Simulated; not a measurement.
# TlPd2: a trial structure relaxed, part 3 of 3

Where does TlPd2 go from the start given, MoSi2 (C11b) type (I4/mmm, No. 139)?

DFT PBE, scalar-relativistic, plane waves, PAW. The steps go on from the part before.

**4. Changing settings: xc pbesol, hubbard.sites [{species: Pd, l: d, u_eff: 6.0}], hubbard.double_counting amf**

input.yaml reads:

```yaml
crystal:
  lattice:
    - [-1.7455326527, 1.7455326527, 4.4023991085]
    - [1.7455326527, -1.7455326527, 4.4023991085]
    - [1.7455326527, 1.7455326527, -4.4023991085]
  atoms:
    - { symbol: Tl, position: [0.0, 0.0, 0.0] }
    - { symbol: Pd, position: [0.6657927017, 0.6657927017, 0.0] }
    - { symbol: Pd, position: [0.3342072983, 0.3342072983, 0.0] }
basis:
  ecutwfc: 420
kpoints:
  mp_grid: { grid: [18, 18, 18] }
hamiltonian:
  xc: pbesol
  hubbard: { sites: [{ species: Pd, l: d, u_eff: 6.0 }], double_counting: amf }
scf:
  occupations: { method: gaussian, width: 0.1 }
output:
  forces: true
  eigenvalues: true
  stress: true
```

Run with:

```
dft run input.yaml --threads 1 --pin off --max-ram 2560MiB --backend cpu --events-out ev --progress --plain --runs-dir out
```

The log of the run, cut to the lines that bear on the results:

```text
Warning: RAYON_NUM_THREADS=1 ignored (pool sized by the plan → 1); use --threads N
[...]
Tl: projections on atomic orbitals take those of the free atom [Xe 4f14] 5d10 6s2 6p1, of charge +0.00 (hamiltonian.pseudopotentials.projection_atoms); the dataset's partial waves leave at most 3.0e-5 of an orbital's norm unspanned inside its sphere
[...]
--- Forces (eV/Å), atoms counted from 1 ---
  atom   1  Tl     0.00000000     0.00000000     0.00000000
  atom   2  Pd    -0.00000000     0.00000000    -0.02988190
  atom   3  Pd     0.00000000     0.00000000     0.02988190
[...]
--- Stress (GPa, compression-positive) ---
       -6.952420       0.000000       0.000000
        0.000000      -6.952420      -0.000000
        0.000000      -0.000000      -7.739272
  P = ⅓ Tr σ = -7.2147 GPa (-72.147 kbar)
--- Band table (eV; the first three rows and the last of 480) ---
[...]
Occupation matrices written to <dir>
```

It took 71 s on 1 thread of Arm Neoverse V1, shared host; peak memory 1.2 GiB.

| run | ending | energy change | pressure (GPa) | gap (eV) | force (eV/Å) | cycles | time |
| --- | --- | --- | --- | --- | --- | --- | --- |
| step 3 | converged | - | 0.0 | 0.00 | 0.00 | - | 5 min |
| variant | converged | not comparable | -7.2 | 0.00 | 0.03 | 9 | 71 s |

After a change of functional the difference of the totals has no physical meaning; the pressure goes from 0.0 to -7.2 GPa and the largest force goes from 0.00 to 0.03 eV/Å. The Hubbard U changed too.

**5. Results**

This closing draws on all 3 parts. Changes of volume or cell count from the first structure of part 1.

Formation energies count from the elements, computed with the same settings in runs not shown here.

```
                          quantity                                                                      value
               cell (conventional)  a = 3.491 Å, b = 3.491 Å, c = 8.805 Å, α = 90.00°, β = 90.00°, γ = 90.00°
                       space group                                                           I4/mmm (No. 139)
                            volume                                                              17.88 Å³/atom
                   gap on the mesh                                                               none (metal)
formation energy from the elements                                                             -0.122 eV/atom
```

What this shows: The space group stayed I4/mmm, and from the first guess the volume went from 17.60 to 17.88 Å³/atom. With -0.12 eV/atom it lies under the elements, which doesn't yet make it stable against other compounds of them. The runs treat Tl without spin-orbit coupling.
